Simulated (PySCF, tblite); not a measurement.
# C₅H₁₂OSeSi: geometry, infrared bands and NMR shifts

Aim: predict the infrared bands and NMR shifts of C₅H₁₂OSeSi (`C=C[C@](C)(O)C[SiH2][SeH]`).

The runs use tblite 0.8.0 and PySCF 2.14.0, with density-fitted response routines of our own; the level of theory stands in each step. All values are computed, except where a source is named. Atoms count from 0, in the outputs and in this text.

## Step 1: The starting structure

20 atoms, charge 0, multiplicity 1; geometry from: force field or distance geometry start.

Bonds of the start (Å): C0–C1 1.32, C1–C2 1.52, C2–C3 1.54, C2–O4 1.38, C2–C5 1.49, C5–Si6 1.87, Si6–Se7 2.29, C0–H8 1.09, C0–H9 1.10, C1–H10 1.08, C3–H11 1.09, C3–H12 1.13, C3–H13 1.10, O4–H14 0.99, C5–H15 1.11, C5–H16 1.12, Si6–H17 1.49, Si6–H18 1.46, Se7–H19 1.54.

## Step 2: Relaxing the molecule with GFN2-xTB

The job: settings as JSON, then the geometry in Å.

```
{"job": {"kind": "relax", "xc": "GFN2-xTB", "basis": "xTB"}, "charge": 0, "multiplicity": 1}
C     -2.206200     1.304400     1.205200
C     -1.567300     0.937800     0.106800
C     -0.561800    -0.200900     0.113700
C     -0.915900    -0.968800    -1.174000
O     -0.705800    -1.047100     1.197700
C      0.780000     0.432400     0.024800
Si     2.198000    -0.784200     0.001500
Se     4.013800     0.399400    -0.747200
H     -2.092300     0.838600     2.178900
H     -2.922000     2.131300     1.145500
H     -1.741700     1.452200    -0.822100
H     -0.677300    -0.377500    -2.062400
H     -2.042300    -1.058000    -1.169100
H     -0.516000    -1.992100    -1.166200
H     -1.003100    -1.946200     0.895000
H      0.946400     1.110300     0.890800
H      0.839100     1.067600    -0.896700
H      2.490600    -1.188300     1.410600
H      1.916500    -1.965100    -0.804100
H      3.762000     1.864800    -0.331500
```

Started as:

```sh
> OMP_NUM_THREADS=1 python probes_run.py task.json out
```

The driver reads the jobs from task.json and runs them one after another.

The program printed:

```text
step      E/eV     max force
  0    -701.09035    2.279
  1    -701.30200    1.042
  2    -701.36490    0.701
  3    -701.40531    0.575
  4    -701.43871    0.703
  5    -701.47680    0.745
  6    -701.50645    0.491
  7    -701.52845    0.357
  8    -701.54428    0.263
  9    -701.55871    0.350
 10    -701.57170    0.310
 11    -701.58131    0.204
 12    -701.58612    0.164
 13    -701.58923    0.170
 14    -701.59429    0.190
 15    -701.60192    0.257
 16    -701.61106    0.271
 17    -701.61898    0.202
 18    -701.62578    0.247
 19    -701.63363    0.274
 20    -701.64484    0.296
 21    -701.65673    0.463
 22    -701.63846    1.406
 23    -701.67124    0.160
 24    -701.67547    0.140
 25    -701.68305    0.196
 26    -701.68541    0.166
 27    -701.68943    0.098
 28    -701.69160    0.099
 29    -701.69465    0.104
 30    -701.69694    0.080
 31    -701.69879    0.127
 32    -701.70045    0.095
 33    -701.70172    0.307
 34    -701.70333    0.098
 35    -701.70444    0.077
 36    -701.70559    0.066
 37    -701.70628    0.067
 38    -701.70749    0.075
 39    -701.70844    0.071
 40    -701.70949    0.060
 41    -701.71049    0.083
 42    -701.71158    0.091
 43    -701.71265    0.090
 44    -701.71368    0.075
 45    -701.71467    0.060
 46    -701.71566    0.081
 47    -701.71665    0.114
 48    -701.71771    0.118
 49    -701.71889    0.093
 50    -701.72013    0.083
 51    -701.72130    0.075
 52    -701.72247    0.079
 53    -701.72388    0.087
 54    -701.72552    0.103
 55    -701.72711    0.111
 56    -701.72845    0.097
 57    -701.72974    0.087
 58    -701.73119    0.090
 59    -701.73281    0.101
 60    -701.73453    0.098
 61    -701.73633    0.089
 62    -701.73820    0.084
 63    -701.74001    0.093
 64    -701.74152    0.102
 65    -701.74261    0.110
 66    -701.74399    0.094
 67    -701.74552    0.082
 68    -701.74644    0.077
 69    -701.74742    0.070
 70    -701.74822    0.063
 71    -701.74915    0.080
 72    -701.75020    0.084
 73    -701.75119    0.074
 74    -701.75197    0.071
 75    -701.75272    0.072
 76    -701.75364    0.080
 77    -701.75475    0.094
 78    -701.75575    0.073
 79    -701.75638    0.072
 80    -701.75675    0.053
 81    -701.75707    0.055
 82    -701.75751    0.052
 83    -701.75804    0.059
 84    -701.75867    0.053
 85    -701.75955    0.079
 86    -701.76082    0.080
 87    -701.76217    0.086
 88    -701.76308    0.079
 89    -701.76378    0.052
 90    -701.76430    0.045
 91    -701.76474    0.044
 92    -701.76516    0.052
 93    -701.76545    0.048
 94    -701.76571    0.042
 95    -701.76595    0.030
 96    -701.76615    0.028
 97    -701.76626    0.026
 98    -701.76636    0.026
 99    -701.76646    0.024
100    -701.76660    0.038
101    -701.76676    0.039
102    -701.76691    0.023
103    -701.76703    0.024
104    -701.76711    0.024
105    -701.76721    0.028
106    -701.76733    0.030
107    -701.76747    0.031
108    -701.76760    0.027
109    -701.76769    0.028
110    -701.76775    0.022
111    -701.76782    0.020
112    -701.76791    0.024
113    -701.76801    0.024
114    -701.76811    0.021
115    -701.76820    0.023
116    -701.76830    0.025
117    -701.76838    0.022
118    -701.76845    0.017
119    -701.76850    0.020
120    -701.76855    0.019
121    -701.76860    0.021
122    -701.76864    0.021
123    -701.76869    0.018
124    -701.76873    0.014
125    -701.76878    0.013
126    -701.76883    0.015
127    -701.76887    0.011
128    -701.76889    0.009
```

Hardware: 1 thread of Arm Neoverse V2, shared host.

Along the way: (not every step is listed)

```csv
step,energy from step 0 (eV),largest force (eV/Å)
0,0.0000,2.2794
1,-0.2117,1.0419
2,-0.2746,0.7011
3,-0.3150,0.5751
4,-0.3484,0.7026
5,-0.3865,0.7450
6,-0.4161,0.4911
7,-0.4381,0.3570
8,-0.4539,0.2632
19,-0.5433,0.2735
30,-0.6066,0.0803
41,-0.6201,0.0834
52,-0.6321,0.0789
63,-0.6497,0.0932
74,-0.6616,0.0706
85,-0.6692,0.0790
96,-0.6758,0.0282
107,-0.6771,0.0311
118,-0.6781,0.0170
123,-0.6783,0.0177
124,-0.6784,0.0140
125,-0.6784,0.0133
126,-0.6785,0.0152
127,-0.6785,0.0108
128,-0.6785,0.0085
```

Distances of close pairs at the start and the end, largest changes first:

```csv
bond,before (Å),after (Å),change (Å)
Se7–H19,1.544,1.430,-0.114
C2–C5,1.486,1.530,+0.044
C3–H12,1.130,1.090,-0.040
C2–O4,1.383,1.422,+0.040
Si6–H17,1.495,1.457,-0.038
C5–Si6,1.869,1.902,+0.033
C5–H16,1.121,1.088,-0.032
O4–H14,0.994,0.964,-0.030
```

The next job starts from the end point, and lists it.

## Step 3: Harmonic vibrations with GFN2-xTB

The job: settings as JSON, then the geometry in Å.

```
{"job": {"kind": "ir", "xc": "GFN2-xTB", "basis": "xTB"}, "charge": 0, "multiplicity": 1}
C     -2.161830     1.063787     1.418281
C     -1.610765     0.923494     0.227561
C     -0.571505    -0.110173    -0.125635
C     -1.008637    -0.866665    -1.383966
O     -0.349274    -1.030701     0.935534
C      0.792884     0.551249    -0.332035
Si     2.070332    -0.686197     0.341937
Se     4.136089     0.039752    -0.422531
H     -1.894293     0.424763     2.244132
H     -2.889607     1.830381     1.620713
H     -1.870613     1.583111    -0.588903
H     -1.133396    -0.181228    -2.217657
H     -1.957942    -1.373036    -1.209705
H     -0.256854    -1.607509    -1.644623
H     -1.135533    -1.573165     1.068436
H      0.844120     1.480048     0.237249
H      0.950963     0.801703    -1.379256
H      2.161573    -0.691996     1.796081
H      1.993420    -2.011657    -0.262210
H      3.885721     1.444717    -0.326439
```

The program printed:

```text
mode    cm-1     km/mol
  1      40.4      1.94
  2      64.7     11.19
  3      71.9      3.82
  4      80.1      4.40
  5     107.1      5.23
  6     140.7     12.52
  7     218.6      0.31
  8     257.0      8.32
  9     274.3     15.84
 10     311.8     65.74
 11     334.6     15.05
 12     350.3    131.74
 13     412.1      5.54
 14     428.7     35.38
 15     452.7     17.72
 16     547.5     26.90
 17     568.1      6.18
 18     652.0     18.46
 19     663.3      7.20
 20     718.5    169.39
 21     749.2    333.99
 22     769.4     80.71
 23     780.0     57.18
 24     796.3     73.24
 25     898.3      9.54
 26     940.8      4.29
 27     973.9      4.89
 28    1008.1     18.67
 29    1023.9     16.24
 30    1036.2     23.71
 31    1094.8     59.90
 32    1164.0     34.86
 33    1195.1     11.62
 34    1246.9     10.65
 35    1277.9    106.59
 36    1290.0     13.85
 37    1400.2      9.64
 38    1406.6      0.44
 39    1458.5      0.84
 40    1490.0      1.63
 41    1493.2      1.72
 42    1709.9      7.41
 43    2110.0    365.38
 44    2283.2    223.06
 45    2298.7    243.39
 46    2980.2     27.04
 47    3005.2     12.01
 48    3010.1     45.78
 49    3042.2     26.44
 50    3046.5     11.74
 51    3067.6     31.16
 52    3101.7     15.60
 53    3129.4     45.53
 54    3515.3      6.53
```

Which atoms move in the most intense modes:

```csv
cm⁻¹,km/mol,atoms
350,131.7,"Si6 47 %, H14 14 %, Se7 13 %"
718,169.4,"H18 49 %, H17 39 %"
749,334.0,"H18 50 %, H17 35 %"
769,80.7,"C5 30 %, H15 21 %, C3 10 %"
1278,106.6,"C2 30 %, H14 21 %, H10 16 %, C5 10 %"
2110,365.4,H19 98 %
2283,223.1,H18 95 %
2299,243.4,H17 95 %
```

## Step 4: NMR shieldings: PBE0/pcSseg-1

Settings changed since step 3:

```diff
@@ -1,2 +1,2 @@
-{"job": {"kind": "ir", "xc": "GFN2-xTB", "basis": "xTB"}, "charge": 0, "multiplicity": 1}
+{"job": {"kind": "nmr", "xc": "PBE0", "basis": "pcSseg-1"}, "charge": 0, "multiplicity": 1}
 C     -2.161830     1.063787     1.418281
```

Level: GIAO PBE0/pcSseg-1 NMR shielding, non-relativistic, gas phase.

The program printed:

```text
coarse grid: 74488 points
cycle   1  E = -2962.8955209330  dE = -1.814e-01  |g| = 9.249e-01  |ddm| = 4.021e+00
cycle   2  E = -2962.8479228679  dE =  4.760e-02  |g| = 9.324e-01  |ddm| = 1.316e+00
cycle   3  E = -2962.9908235927  dE = -1.429e-01  |g| = 2.339e-01  |ddm| = 9.438e-01
cycle   4  E = -2962.9995718320  dE = -8.748e-03  |g| = 5.327e-02  |ddm| = 2.098e-01
cycle   5  E = -2963.0001551228  dE = -5.833e-04  |g| = 1.645e-02  |ddm| = 5.818e-02
cycle   6  E = -2963.0002133339  dE = -5.821e-05  |g| = 5.674e-03  |ddm| = 1.795e-02
cycle   7  E = -2963.0002213423  dE = -8.008e-06  |g| = 1.053e-03  |ddm| = 5.384e-03
final grid: 156712 points
cycle   8  E = -2963.0003230873  dE =  1.358e-07  |g| = 1.441e-03  |ddm| = 3.204e-03
cycle   9  E = -2963.0003223072  dE =  7.801e-07  |g| = 2.263e-03  |ddm| = 2.939e-03
cycle  10  E = -2963.0003235587  dE = -1.252e-06  |g| = 2.200e-04  |ddm| = 1.916e-03
cycle  11  E = -2963.0003235697  dE = -1.098e-08  |g| = 3.137e-05  |ddm| = 2.023e-04
cycle  12  E = -2963.0003235699  dE = -1.723e-10  |g| = 8.116e-06  |ddm| = 3.233e-05
converged SCF energy = -2963.0003235699

GIAO shielding tensors (ppm)
atom      isotropic    diamagn.    paramagn.     s11        s22        s33       span
  0 C       73.049     253.946    -180.897    -36.851     79.558    176.439    213.290
  1 C       30.422     258.298    -227.876    -96.870     45.879    142.257    239.128
  2 C      111.891     242.409    -130.519     95.995     99.923    139.756     43.761
  3 C      154.092     249.120     -95.029    129.597    149.555    183.124     53.527
  4 O      250.078     393.092    -143.013    192.456    239.576    318.203    125.747
  5 C      150.895     255.167    -104.272    120.497    135.866    196.323     75.826
  6 Si     398.410     877.324    -478.914    372.852    397.011    425.368     52.516
  7 Se    2243.174    3000.669    -757.495   2032.441   2149.434   2547.648    515.207
  8 H       26.109      32.781      -6.671     22.434     24.587     31.308      8.874
  9 H       26.423      28.657      -2.233     23.847     25.219     30.204      6.356
 10 H       25.287      32.637      -7.350     22.184     24.679     28.998      6.814
 11 H       30.449      31.449      -1.000     26.938     27.917     36.492      9.554
 12 H       30.807      31.267      -0.460     27.187     28.337     36.896      9.709
 13 H       29.729      31.434      -1.705     25.538     29.713     33.936      8.398
 14 H       30.941      35.110      -4.169     23.223     26.115     43.484     20.262
 15 H       29.902      33.454      -3.552     25.191     31.455     33.059      7.869
 16 H       30.253      33.483      -3.230     25.673     30.843     34.242      8.569
 17 H       26.351      28.649      -2.299     20.158     27.316     31.578     11.420
 18 H       26.615      28.551      -1.936     21.905     27.031     30.910      9.005
 19 H       32.269      30.984       1.285     21.880     27.926     47.002     25.122
```

It took 53 s on 1 thread of Arm Neoverse V2, shared host; peak memory 0.97 GiB.

Shifts follow as δ = σ(reference) − σ, with reference shieldings (ppm) from runs at the same level and on the same kind of geometry: 1H TMS 31.72, 13C TMS 186.9, 29Si TMS 349.2, 17O H2O 336.1, 77Se Me2Se 1758. The references are single molecules in the gas phase, so shifts against H2O, NH3, PH3, H3PO4 or CFCl3 are not on the usual liquid scales and can be off by tens of ppm. Atoms listed in one row are averaged.

```csv
atoms,environment,σ (ppm),δ (ppm)
C1,alkene CH,30.4,156.5
C0,terminal =CH2 carbon,73.0,113.9
C2,allylic fully substituted sp3 carbon bonded to O,111.9,75.0
C5,sp3 CH2 bonded to Si,150.9,36.0
C3,methyl carbon,154.1,32.8
H10,hydrogen on an alkene CH,25.29,6.43
H8,hydrogen on a terminal =CH2 carbon,26.11,5.61
H17,"hydrogen on a silicon bonded to C, Se",26.35,5.37
H9,hydrogen on a terminal =CH2 carbon,26.42,5.29
H18,"hydrogen on a silicon bonded to C, Se",26.62,5.10
H15,hydrogen on an sp3 CH2 bonded to Si,29.90,1.82
H16,hydrogen on an sp3 CH2 bonded to Si,30.25,1.46
"H11, H12, H13",hydrogen on a methyl carbon,30.33,1.39
H14,hydrogen on an alcohol oxygen,30.94,0.78
H19,hydrogen on a selenium bonded to Si,32.27,-0.55
O4,alcohol oxygen,250.1,86.0
Si6,"silicon bonded to C, Se, 2 H",398.4,-49.3
Se7,"selenium bonded to Si, H",2243,-485
```

The run also stored atomic charges by several schemes (e):

```csv
atoms,Mulliken,IAO,Hirshfeld,ESP fit
C0,-0.12,-0.33,-0.11,-0.41
C1,-0.17,-0.16,-0.05,-0.29
C2,-0.12,0.23,0.09,0.70
C3,-0.16,-0.43,-0.12,-0.67
O4,-0.46,-0.53,-0.16,-0.57
C5,-0.44,-0.54,-0.16,-0.73
Si6,0.71,0.67,0.28,0.39
Se7,-0.47,-0.29,-0.15,-0.37
```

Mayer bond orders: C0–C1 1.99, C1–C2 0.98, C2–C3 1.02, C2–O4 0.89, C2–C5 0.96, C5–Si6 0.88, Si6–Se7 0.89.

## Step 5: What came out

| quantity | value |
| --- | --- |
| strongest single infrared mode (GFN2-xTB) | 2110 cm⁻¹, 365 km/mol |
| zero-point energy (GFN2-xTB) | 95.0 kcal/mol |
| 13C shifts against TMS (PBE0/pcSseg-1) | 156.5, 113.9, 75.0, 36.0, 32.8 ppm |
| 1H shifts against TMS (PBE0/pcSseg-1, means over atoms taken as alike) | 6.43, 5.61, 5.37, 5.29, 5.10, 1.82, 1.46, 1.39, 0.78, -0.55 ppm |
| 17O shifts against H2O (PBE0/pcSseg-1) | 86.0 ppm |
| 29Si shifts against TMS (PBE0/pcSseg-1) | -49.3 ppm |
| 77Se shifts against Me2Se (PBE0/pcSseg-1) | -485 ppm |

The optimisation took 128 steps and gained 0.679 eV; among the close pairs (by a distance rule), Se7–H19 changed most, from 1.544 to 1.430 Å. No mode is imaginary among the 54: a minimum at this level. The strongest single mode, at 2110 cm⁻¹, moves mainly H19. Unscaled tight-binding wavenumbers are off by several per cent, some by more. Its intensities can rank the bands wrongly. The most deshielded carbon is C1 (alkene CH), at 156.5 ppm: the olefinic region. The most deshielded hydrogen is H10 (hydrogen on an alkene CH), at 6.43 ppm: a vinylic proton, deshielded by the sp2 carbon and the C=C anisotropy. At PBE0/pcSseg-1: The largest span, 515 ppm, is at Se7, where the paramagnetic term is -757 ppm. Spin-orbit coupling is left out, which matters for shieldings and couplings at and beside the heavy atoms.
